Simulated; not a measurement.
**Palladium, beta-Sn type under PBEsol: structure, energy and stiffness**

The plan for palladium in the beta-Sn type structure: relax it, solve it on a dense k-mesh, then scale the cell to 7 volumes from 88 to 112 % of the relaxed one and try a fit of the equation of state. Spin polarisation is left out. The k-meshes are 13×13×9 for the relaxation; 23×23×22 for the dense run; 16×16×15 for the volumes.

Computed with an electronic-structure code (DFT PBEsol, plane waves (420 eV) with PAW, scalar-relativistic; PAW files made under PBE, frozen cores solved again for the functional, unless a step says otherwise).

## (1) The starting structure

The structure is tetragonal, space group I4_1/amd (No. 141). The conventional cell has a = 4.837 Å, b = 4.837 Å, c = 2.641 Å, α = 90.00°, β = 90.00°, γ = 90.00°. Pd (site symmetry -4m2) is surrounded by 6 Pd at 2.51 to 2.64 Å.

Structure file:

```xyz
2
Lattice="-2.4186 2.4186 1.3206 2.4186 -2.4186 1.3206 2.4186 2.4186 -1.3206" Properties=species:S:1:pos:R:3 pbc="T T T"
Pd    0.0000    0.0000    0.0000
Pd    0.0000    2.4186    0.6603
```

## (2) Relaxation of the cell

input.yaml

```yaml
crystal:
  lattice:
    - [-2.4185932053, 2.4185932053, 1.3205518901]
    - [2.4185932053, -2.4185932053, 1.3205518901]
    - [2.4185932053, 2.4185932053, -1.3205518901]
  atoms:
    - { symbol: Pd, position: [0.0, 0.0, 0.0] }
    - { symbol: Pd, position: [0.75, 0.25, 0.5] }
hamiltonian:
  xc: pbesol
  pseudopotentials:
    kind: paw
    paw:
      Pd: "pseudopotentials/Pd.paw"
basis:
  ecutwfc: 420
  fft_grid_basis: typed
kpoints:
  mp_grid: { grid: [13, 13, 9], shift: [0, 0, 0] }
magnetization:
  spin_polarized: false
scf:
  occupations: { method: fermi_dirac, width: 0.1 }
relax:
  max_steps: 60
  f_tol: 0.01
  cell: {}
output:
  write_density: true
  write_potential: true
  elf: true
  volumetric_format: npy
```

Launch:

```bash
$ dft run input.yaml --threads 2 --pin off --max-ram 5120MiB --backend cpu --events-out ev --progress --plain --runs-dir out
```

Standard output:

```text
Warning: <dir> the record states the generating functional pbe (its physics header spells it `PBE`), which answers neither for hamiltonian.xc's functional nor for the pbesol family's — results may be inconsistent (PPs are generated against a specific XC)
Warning: crystal.symmetry: narrowed to the stabiliser of the k-point mesh — unitary ops 16 → 4; excluded 12 operations that carry a point of the 13×13×9 mesh (shift [0, 0, 0]) off the mesh (the run samples exactly the mesh kpoints.mp_grid names, as under crystal.symmetry.detect: false, and its converged state has the mesh's symmetry, not the crystal's; ε∞, the Born charges and the force constants of a linear response (`dielectric:` by the response, `phonons.method: dfpt`) are averaged over those of the crystal's operations that the state keeps within a tolerance, where `mesh_tensors`, `unaveraged_element` or `gamma_mean_max_change_ev_ang2` stands beside them; a row that `dielectric.field_direction` solves alone is averaged likewise, with nothing beside; a Γ-centred mesh of equal divisions is mapped onto itself by every operation and keeps the whole group, as does a half-shifted one under kpoints.further_shifts: images)
Warning: RAYON_NUM_THREADS=2 ignored (pool sized by the plan → 2); use --threads N
Engine: dft, x86_64-unknown-linux-gnu
Pseudopotentials: kind: paw
Pseudopotential: Pd, paw, valence charge 18, recommended cutoff 420 eV (normal), <dir>
Functional definition: PBEsol
  exchange = pbesol_x
  correlation = pbesol_c
Crystal: 2 atoms, lattice volume = 30.899 Å³
Basis set: ecut = 420 eV, 601 PW (Γ), exchange–correlation on 50×50×50 points (8 copies of the dense FFT grid, shifted against one another)
Bands: 22, of which v1, the nominal top of the filled ones, is band 18 counted from 1 (17 counted from 0)
Symmetry: 4 space group operations
k-points: 413 of 1521
Non-local potential: Pd, projectors of the file, l = 0: 2, l = 1: 2, l = 2: 2, l = 3: 1
PAW form: soft (Blöchl's): semilocal exchange-correlation on the pseudo side does not see the compensation charge
PAW frozen core: Pd, regenerated for the run's functional, and the local potential with it (the file was generated under x = pbe(κ = 0.804, μ = 0.2195149727645171), c = pbe(β = 0.06672455060314922))
PAW one-centre angular grid: Pd, 590 points (default); XC on 64 Gauss nodes
Initial density: superposition of atomic densities (neutral atoms: chi_scale 0, normalization atom), corrected by the library's trained network
Initial wavefunctions: pseudopotential atomic-orbital guess
Functional: x = pbesol(κ = 0.804, μ = 0.12345679012345678), c = pbesol(β = 0.046)
SCF iter   1: F=—  HF=-13812.510325 eV  |F-HF|=—  |Δ(HF+E_count)|=         —  Δρ=1.21e-2  dr2=3.33e-2  ethr=1.77e-3  ⟨swp⟩=5.0  Hψ=41190  notcnv=0
preconditioner: auto → Kerker (q_TF=auto, 2.799 Å⁻¹)  [metal: Δε(μ)=0.002 eV  Ē_g=8.814 eV  σ=0.100 eV  W_gap=0.01  n_scr=16 (ndim 8)  ℏωp=29.9 eV  f_vac=0.000  D(μ)=2.32/eV (n_scr^D=20)]
SCF iter   2: F=—  HF=-13812.502679 eV  |F-HF|=—  |Δ(HF+E_count)|=   7.65e-3  Δρ=5.06e-3  dr2=5.32e-3  ethr=9.26e-5  ⟨swp⟩=1.1  Hψ=12855  notcnv=0
SCF iter   3: F=—  HF=-13812.501291 eV  |F-HF|=—  |Δ(HF+E_count)|=   1.39e-3  Δρ=9.39e-4  dr2=1.63e-4  ethr=1.48e-5  ⟨swp⟩=2.1  Hψ=12159  notcnv=0
SCF iter   4: F=—  HF=-13812.501272 eV  |F-HF|=—  |Δ(HF+E_count)|=   1.95e-5  Δρ=1.81e-4  dr2=5.70e-6  ethr=4.53e-7  ⟨swp⟩=2.5  Hψ=12915  notcnv=0
SCF iter   5: F=—  HF=-13812.501274 eV  |F-HF|=—  |Δ(HF+E_count)|=   2.63e-6  Δρ=3.23e-5  dr2=2.36e-7  ethr=1.58e-8  ⟨swp⟩=2.1  Hψ=14085  notcnv=0
SCF iter   6: F=-13812.501274 eV  HF=-13812.501274 eV  |F-HF|=6.55e-11  |Δ(HF+E_count)|=   8.65e-9  Δρ=5.92e-6  dr2=7.32e-9  ethr=2.78e-10  ⟨swp⟩=7.0  Hψ=51459  notcnv=0
SCF 1 converged in 6 iterations: F = -13812.501274 eV  dr2 = 7.32e-9
relax step   1: F+E_penalty+E_count = -13812.50127421 eV  Δ(F+E_penalty+E_count) = +0.000e0 eV  max|allowed force component| = 9.076e-5 eV/Å  Δτ_max = 0.0000 Å  P = +6.759 GPa  Ω = 30.899 Å³  (6 SCF iters, dr2 threshold 1.00e-7 eV, accepted)
[... from here on, the SCF cycles and remarks between the steps are left out ...]
relax step   2: F+E_penalty+E_count = -13812.52526052 eV  Δ(F+E_penalty+E_count) = -2.399e-2 eV  max|allowed force component| = 7.007e-5 eV/Å  Δτ_max = 0.0000 Å  P = -2.269 GPa  Ω = 32.514 Å³  energy of the carried Pulay correction = -5.030e-4 eV  (6 SCF iters, dr2 threshold 2.00e-7 eV, accepted)
relax step   3: F+E_penalty+E_count = -13812.52893225 eV  Δ(F+E_penalty+E_count) = -3.672e-3 eV  max|allowed force component| = 4.502e-5 eV/Å  Δτ_max = 0.0000 Å  P = -0.247 GPa  Ω = 32.100 Å³  energy of the carried Pulay correction = -3.783e-4 eV  (6 SCF iters, dr2 threshold 2.00e-7 eV, accepted)
relax step   4: F+E_penalty+E_count = -13812.52907273 eV  Δ(F+E_penalty+E_count) = -1.405e-4 eV  max|allowed force component| = 9.725e-5 eV/Å  Δτ_max = 0.0000 Å  P = +0.033 GPa  Ω = 32.045 Å³  energy of the carried Pulay correction = -3.620e-4 eV  (6 SCF iters, dr2 threshold 2.00e-7 eV, accepted)
relax step   5: F+E_penalty+E_count = -13812.53040949 eV  Δ(F+E_penalty+E_count) = -1.337e-3 eV  max|allowed force component| = 8.516e-4 eV/Å  Δτ_max = 0.0005 Å  P = +0.370 GPa  Ω = 31.972 Å³  energy of the carried Pulay correction = -3.401e-4 eV  (6 SCF iters, dr2 threshold 7.46e-8 eV, accepted)
relax step   6: F+E_penalty+E_count = -13812.55663441 eV  Δ(F+E_penalty+E_count) = -2.622e-2 eV  max|allowed force component| = 4.532e-3 eV/Å  Δτ_max = 0.0029 Å  P = +1.447 GPa  Ω = 31.601 Å³  energy of the carried Pulay correction = -2.285e-4 eV  (6 SCF iters, dr2 threshold 2.00e-7 eV, accepted)
relax step   7: F+E_penalty+E_count = -13812.62138820 eV  Δ(F+E_penalty+E_count) = -6.475e-2 eV  max|allowed force component| = 1.112e-2 eV/Å  Δτ_max = 0.0042 Å  P = +0.631 GPa  Ω = 31.353 Å³  energy of the carried Pulay correction = -1.517e-4 eV  (6 SCF iters, dr2 threshold 2.00e-7 eV, accepted)
relax step   8: F+E_penalty+E_count = -13812.71967476 eV  Δ(F+E_penalty+E_count) = -9.829e-2 eV  max|allowed force component| = 2.804e-2 eV/Å  Δτ_max = 0.0041 Å  P = -1.156 GPa  Ω = 31.052 Å³  energy of the carried Pulay correction = -5.573e-5 eV  (6 SCF iters, dr2 threshold 2.00e-7 eV, accepted)
relax step   9: F+E_penalty+E_count = -13812.82797515 eV  Δ(F+E_penalty+E_count) = -1.083e-1 eV  max|allowed force component| = 4.439e-2 eV/Å  Δτ_max = 0.0003 Å  P = +0.569 GPa  Ω = 29.958 Å³  energy of the carried Pulay correction = +2.896e-4 eV  (6 SCF iters, dr2 threshold 2.00e-7 eV, accepted)
relax step  10: F+E_penalty+E_count = -13812.90522260 eV  Δ(F+E_penalty+E_count) = -7.725e-2 eV  max|allowed force component| = 2.826e-4 eV/Å  Δτ_max = 0.0016 Å  P = +1.781 GPa  Ω = 29.088 Å³  energy of the carried Pulay correction = +5.809e-4 eV  (6 SCF iters, dr2 threshold 2.00e-7 eV, accepted)
relax step  11: F+E_penalty+E_count = -13812.92279232 eV  Δ(F+E_penalty+E_count) = -1.757e-2 eV  max|allowed force component| = 3.811e-3 eV/Å  Δτ_max = 0.0087 Å  P = -1.955 GPa  Ω = 29.126 Å³  energy of the carried Pulay correction = +5.713e-4 eV  (6 SCF iters, dr2 threshold 2.00e-7 eV, accepted)
relax step  12: F+E_penalty+E_count = -13812.92520599 eV  Δ(F+E_penalty+E_count) = -2.414e-3 eV  max|allowed force component| = 4.273e-3 eV/Å  Δτ_max = 0.0015 Å  P = -0.130 GPa  Ω = 28.987 Å³  energy of the carried Pulay correction = +6.210e-4 eV  (6 SCF iters, dr2 threshold 2.00e-7 eV, accepted)
relax step  13: F+E_penalty+E_count = -13812.92530595 eV  Δ(F+E_penalty+E_count) = -9.996e-5 eV  max|allowed force component| = 6.630e-3 eV/Å  Δτ_max = 0.0007 Å  P = -0.130 GPa  Ω = 28.973 Å³  energy of the carried Pulay correction = +6.253e-4 eV  (6 SCF iters, dr2 threshold 2.00e-7 eV, accepted)
relax step  14: F+E_penalty+E_count = -13812.92532806 eV  Δ(F+E_penalty+E_count) = -2.211e-5 eV  max|allowed force component| = 5.301e-3 eV/Å  Δτ_max = 0.0000 Å  P = -0.013 GPa  Ω = 28.953 Å³  energy of the carried Pulay correction = +6.319e-4 eV  (6 SCF iters, dr2 threshold 1.45e-7 eV, accepted)
relax step  15: F+E_penalty+E_count = -13813.06667465 eV  Δ(F+E_penalty+E_count) = -1.413e-1 eV  max|allowed force component| = 5.121e-3 eV/Å  Δτ_max = 0.0000 Å  P = +6.626 GPa  Ω = 28.953 Å³  stress off target by 1.82e1 GPa  SCF on the basis re-selected at this cell (its energy is not comparable with the rows above)  (8 SCF iters)
relax step  16: F+E_penalty+E_count = -13813.16288571 eV  Δ(F+E_penalty+E_count) = -9.621e-2 eV  max|allowed force component| = 5.614e-3 eV/Å  Δτ_max = 0.0002 Å  P = +3.983 GPa  Ω = 29.086 Å³  energy of the carried Pulay correction = -6.995e-5 eV  (6 SCF iters, dr2 threshold 2.00e-7 eV, accepted)
relax step  17: F+E_penalty+E_count = -13813.20042413 eV  Δ(F+E_penalty+E_count) = -3.754e-2 eV  max|allowed force component| = 6.585e-4 eV/Å  Δτ_max = 0.0003 Å  P = +1.353 GPa  Ω = 29.378 Å³  energy of the carried Pulay correction = -1.923e-4 eV  (6 SCF iters, dr2 threshold 2.00e-7 eV, accepted)
relax step  18: F+E_penalty+E_count = -13813.20111257 eV  Δ(F+E_penalty+E_count) = -6.884e-4 eV  max|allowed force component| = 4.697e-4 eV/Å  Δτ_max = 0.0002 Å  P = -0.401 GPa  Ω = 29.636 Å³  energy of the carried Pulay correction = -2.752e-4 eV  (6 SCF iters, dr2 threshold 2.00e-7 eV, accepted)
relax step  19: F+E_penalty+E_count = -13813.20120933 eV  Δ(F+E_penalty+E_count) = -9.677e-5 eV  max|allowed force component| = 1.789e-4 eV/Å  Δτ_max = 0.0000 Å  P = +0.010 GPa  Ω = 29.574 Å³  energy of the carried Pulay correction = -2.555e-4 eV  (6 SCF iters, dr2 threshold 2.00e-7 eV, accepted)
relax step  20: F+E_penalty+E_count = -13813.20197042 eV  Δ(F+E_penalty+E_count) = -7.611e-4 eV  max|allowed force component| = 1.832e-4 eV/Å  Δτ_max = 0.0000 Å  P = +0.113 GPa  Ω = 29.574 Å³  stress off target by 2.69e-1 GPa  SCF on the basis re-selected at this cell (its energy is not comparable with the rows above)  (6 SCF iters)
relax step  21: F+E_penalty+E_count = -13813.20198855 eV  Δ(F+E_penalty+E_count) = -1.814e-5 eV  max|allowed force component| = 6.185e-6 eV/Å  Δτ_max = 0.0000 Å  P = +0.007 GPa  Ω = 29.591 Å³  energy of the carried Pulay correction = -4.483e-6 eV  (6 SCF iters, dr2 threshold 1.81e-7 eV, accepted)
relax step  22: F+E_penalty+E_count = -13813.20199299 eV  Δ(F+E_penalty+E_count) = -4.437e-6 eV  max|allowed force component| = 5.740e-6 eV/Å  Δτ_max = 0.0000 Å  P = +0.006 GPa  Ω = 29.591 Å³  stress off target by 2.98e-2 GPa  SCF on the basis re-selected at this cell (its energy is not comparable with the rows above)  (7 SCF iters)
basis re-selected at this cell: Δ(F+E_penalty+E_count) = -4.437e-6 eV, ΔP = -0.001 GPa vs the last step (what re-selecting the basis moved, of the pressure what is left beyond the Pulay correction that the steps carried, after the strain that the cell walked since its last selection, with what the two solves' SCF thresholds leave and, on support functions, any second-order correction that the steps lacked; it is no measure of the basis error at this ecutwfc). This SCF's stress stands 2.98e-2 GPa from its target on what of the cell is left free (relax.cell.stress_tol is 5.00e-2 GPa) and its largest allowed force component is 5.74e-6 eV/Å (relax.f_tol is 1.00e-2 eV/Å): within both
SCF converged after 7 iterations
Free energy (F): -13813.201993 eV
Harris-Foulkes:  -13813.201993 eV  (|F-HF|=0.00e0)
Internal energy: -13813.087468 eV  (E = F + TS)
E sigma→0 (E₀):  -13813.144730 eV
Entropy (-TS):   -0.114525 eV (-57.263 meV/atom)
Fermi energy:    19.599963 eV
--- Per-component energies (eV) ---
  E_band       = -280.975617
  E_kinetic    = 1027.241952
  E_local      = -3520.802840  (includes V_loc(G=0)·N_el)
  E_nonlocal   = 438.586431
  E_hartree    = 1427.806593
  E_xc         = -335.410124
  E_vxc        = -422.407929  (∫ρ·V_xc dr)
  E_paw        = -7369.667721  (= ΣΔE_a)
  E_vpaw       = -659.206870  (= ΣTr[D̂ρ^β])
  E_aug_tail   = 0.000451  (compensation charges beyond the density's cutoff)
  E_ewald      = -5481.447259
  E_core_change = 0.605048  (= ΣΔE_core)
  E_smearing   = -0.114525  (= −TS)
  E_closure    = 0.000000  (closes the sum)
  Σ components = -13813.201993   (vs F -13813.201993, Δ=0.00e0)
--- Forces (eV/Å), atoms counted from 1 ---
  atom   1  Pd    -0.00000574     0.00000574    -0.00000000
  atom   2  Pd     0.00000574    -0.00000574     0.00000000
  max |Σ_I F_I| component: 0.00e0 eV/Å
--- Stress (GPa, compression-positive) ---
        0.011165      -0.018606       0.000200
       -0.018606       0.011165       0.000200
        0.000200       0.000200      -0.003740
  P = ⅓ Tr σ = 0.0062 GPa (0.062 kbar)
--- Band table (eV; the first three rows and the last of 413) ---
  k-point 0: bands = ["-64.4901", "-64.4393", "-30.3781", "-30.0888", "-30.0225", "-30.0088", "-30.0053", "-29.9645", "12.3566", "14.2700", "16.0558", "16.6170", "17.1307", "17.1415", "17.2360", "17.6594", "18.7083", "18.7575", "19.5744", "20.0945", "26.1687", "36.6165"]
  k-point 1: bands = ["-64.4838", "-64.4360", "-30.3614", "-30.1284", "-30.0660", "-30.0241", "-30.0145", "-29.9659", "12.7583", "14.5949", "16.0472", "16.3920", "17.2257", "17.3824", "17.3832", "17.4455", "18.1136", "18.6894", "18.7584", "21.9543", "26.1657", "36.0285"]
  k-point 2: bands = ["-64.4671", "-64.4281", "-30.3154", "-30.2272", "-30.1772", "-30.0587", "-30.0358", "-29.9776", "13.8013", "15.2525", "15.8318", "16.0590", "16.8313", "16.8700", "17.6680", "18.0949", "18.0983", "18.6314", "18.7450", "24.3691", "26.2614", "33.1176"]
  k-point 412: bands = ["-64.4250", "-64.4240", "-30.4411", "-30.4390", "-30.0944", "-30.0881", "-30.0791", "-30.0773", "14.2515", "14.2741", "15.1823", "15.1895", "18.2594", "18.2749", "19.4244", "19.5678", "19.6794", "19.7809", "20.8844", "21.4870", "28.4813", "28.8110"]
--- Relaxed structure (19 steps of the walk, 19 accepted, 3 SCFs on fresh bases) ---
  F+E_penalty+E_count = -13813.20199299 eV   max|allowed force component| = 5.740e-6 eV/Å   (the final SCF, on the basis selected at the relaxed cell)
  cell:  # Å, volume = 29.5908 Å³
    - [-3.2887443467974684, 3.2870588214697243, 1.338811311004705]
    - [3.2870588214697243, -3.2887443467974684, 1.338811311004705]
    - [1.6814248148663011, 1.6814248148663011, -1.341898353729496]
  atoms:
    - { symbol: Pd, position: [-2.9541144948967394e-5, 2.9541144948967753e-5, 3.591415532208753e-19] }
    - { symbol: Pd, position: [0.7500295411449487, 0.24997045885505112, 0.4999999999999997] }
```

Run time: 2.3 min. Hardware: 2 threads of Intel Xeon Platinum 8559C (Emerald Rapids), shared host; peak memory 0.65 GiB.

The walk, from the log:

```
step  energy change (meV/atom)  largest force (eV/Å)  pressure (GPa)  volume (Å³/atom)
   1                      0.00                0.0001            6.76            15.449
   2                    -11.99                0.0001           -2.27            16.257
   3                    -13.83                0.0000           -0.25            16.050
   4                    -13.90                0.0001            0.03            16.023
   5                    -14.57                0.0009            0.37            15.986
   6                    -27.68                0.0045            1.45            15.800
   7                    -60.06                0.0111            0.63            15.676
   8                   -109.20                0.0280           -1.16            15.526
   9                   -163.35                0.0444            0.57            14.979
  10                   -201.97                0.0003            1.78            14.544
  11                   -210.76                0.0038           -1.95            14.563
  12                   -211.97                0.0043           -0.13            14.493
  13                   -212.02                0.0066           -0.13            14.487
  14                   -212.03                0.0053           -0.01            14.476
  15                   -282.70                0.0051            6.63            14.476
  16                   -330.81                0.0056            3.98            14.543
  17                   -349.57                0.0007            1.35            14.689
  18                   -349.92                0.0005           -0.40            14.818
  19                   -349.97                0.0002            0.01            14.787
  20                   -350.35                0.0002            0.11            14.787
  21                   -350.36                0.0000            0.01            14.795
  22                   -350.36                0.0000            0.01            14.795
```

Steps that repeat a cell are solved on a basis chosen anew, so their changes of energy are no gain of the relaxation.

The cell of the run, before and after:

|  | before | after | change |
| --- | --- | --- | --- |
| a (Å) | 3.666 | 4.839 | +32.0 % |
| b (Å) | 3.666 | 4.839 | +32.0 % |
| c (Å) | 3.666 | 2.730 | -25.5 % |
| α (°) | 97.45 | 97.83 | +0.4 % |
| β (°) | 97.45 | 97.83 | +0.4 % |
| γ (°) | 137.78 | 147.87 | +7.3 % |
| volume (Å³/atom) | 15.449 | 14.795 | -4.2 % |
| shortest distance (Å) | 2.507 | 2.678 | +6.8 % |
| space group (spins left aside) | I4_1/amd | Fddd | changed |

## (3) Dense single point

input.yaml

```yaml
crystal:
  lattice:
    - [-3.2887443468, 3.2870588215, 1.338811311]
    - [3.2870588215, -3.2887443468, 1.338811311]
    - [1.6814248149, 1.6814248149, -1.3418983537]
  atoms:
    - { symbol: Pd, position: [0.9999704589, 2.95411e-05, 0.0] }
    - { symbol: Pd, position: [0.7500295411, 0.2499704589, 0.5] }
hamiltonian:
  xc: pbesol
  pseudopotentials:
    kind: paw
    paw:
      Pd: "pseudopotentials/Pd.paw"
basis:
  ecutwfc: 420
  fft_grid_basis: typed
kpoints:
  mp_grid: { grid: [23, 23, 22], shift: [0, 0, 0] }
magnetization:
  spin_polarized: false
scf:
  occupations: { method: fermi_dirac, width: 0.1 }
```

Launch:

```bash
$ dft run input.yaml --threads 2 --pin off --max-ram 5120MiB --backend cpu --events-out ev --progress --plain --runs-dir out
```

Standard output, cut to the lines that bear on the results:

```text
Warning: <dir> the record states the generating functional pbe (its physics header spells it `PBE`), which answers neither for hamiltonian.xc's functional nor for the pbesol family's — results may be inconsistent (PPs are generated against a specific XC)
Warning: RAYON_NUM_THREADS=2 ignored (pool sized by the plan → 2); use --threads N
[...]
[... 3 set-up lines as earlier in the session ...]
[...]
Crystal: 2 atoms, lattice volume = 29.591 Å³
Basis set: ecut = 420 eV, 581 PW (Γ)
Bands: 22, of which v1, the nominal top of the filled ones, is band 18 counted from 1 (17 counted from 0)
[... 1 set-up line as earlier in the session ...]
Space group: C2/c (ITA 15), of the structure as read, at distance tolerance 3.1e-5 Å
k-points: 3048 of 11638
[...]
SCF iter   1: F=—  HF=-13813.204134 eV  |F-HF|=—  |Δ(HF+E_count)|=         —  Δρ=1.10e-2  dr2=2.71e-2  ethr=1.77e-3  ⟨swp⟩=5.0  Hψ=303156  notcnv=0
[...]
SCF iter   6: F=-13813.196961 eV  HF=-13813.196961 eV  |F-HF|=2.87e-9  |Δ(HF+E_count)|=   1.90e-9  Δρ=7.07e-6  dr2=9.88e-9  ethr=2.78e-10  ⟨swp⟩=2.0  Hψ=134036  notcnv=0
[...]
SCF converged after 6 iterations
Free energy (F): -13813.196961 eV
[...]
E sigma→0 (E₀):  -13813.138370 eV
Entropy (-TS):   -0.117183 eV (-58.592 meV/atom)
Fermi energy:    19.602659 eV
[...]
```

Run time: 41 s. Hardware: 2 threads of Intel Xeon Platinum 8559C (Emerald Rapids), shared host; peak memory 1.6 GiB.

(Part 1 of 2 ends here.)
